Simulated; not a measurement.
What does this script print? It uses the DFT code, driven from Python.

Input file `c2h5nosi.xyz`:
```text
10

C     0.72370    1.30000    1.59430
N    -0.13170    0.85840    0.69640
C     0.30350   -0.22580   -0.01800
O     1.49770   -0.76560    0.12310
Si   -0.84100   -0.95580   -1.33120
H     1.68110    0.95890    1.79630
H     0.38880    2.21950    2.18190
H    -2.09020   -1.39100   -0.71650
H    -1.18650    0.07330   -2.31930
H    -0.26220   -2.12310   -2.00390
```

Script `bde_c2h5nosi.py`:
```python
"""Cost of removing each kind of hydrogen from C2H5NOSi, fragments frozen."""

import dft


def single_point(molecule, charge=0, unpaired=0):
    calc = (
        molecule.calculation()
        .basis(gaussian="def2-TZVP")
        .functional("hf")
    )
    if charge:
        calc = calc.charge(charge)
    if unpaired:
        calc = calc.spin("collinear", total=unpaired)
    report = calc.run().report
    if report["published_state_doubts"]:
        print("  doubts:", report["published_state_doubts"])
    return report["free_energy_ev"]

def without(molecule, index):
    rest = dft.Crystal.molecule()
    for i, site in enumerate(molecule.cartesian_sites):
        if i != index:
            rest = rest.atom(site.symbol, site.position_ang)
    return rest


def main() -> None:
    mol = dft.Crystal.molecule_from_extxyz("c2h5nosi.xyz")

    whole = single_point(mol, 0)
    hydrogen = single_point(dft.Crystal.molecule().atom("H", (0, 0, 0)), 0, 1)
    print(f"E(molecule) = {whole:.5f} eV, E(H) = {hydrogen:.5f} eV")
    for index in [6, 9]:
        radical = single_point(without(mol, index), 0, 1)
        print(f"H{index}: homolysis {(radical + hydrogen - whole):.3f} eV")


if __name__ == "__main__":
    main()
```

Output of `python bde_c2h5nosi.py`:
```text
E(molecule) = -13521.60907 eV, E(H) = -13.60052 eV
H6: homolysis 3.481 eV
H9: homolysis 3.133 eV
```

Total energies depend on the basis set; only differences at equal settings carry meaning. The geometry is a force-field or estimated start, not a minimum of this method, and the basis set is short of its limit. All parts are taken at fixed geometry, without zero-point energy. The expectation value of S² is noticeably off S(S+1) in at least one run, so that state is spin-contaminated. Hartree-Fock leaves correlation out, so bond, atomisation and ionisation energies come out well too low. It ran for 93 s on 1 thread of Arm Neoverse V1, with other jobs on the host, peak memory 0.69 GiB.
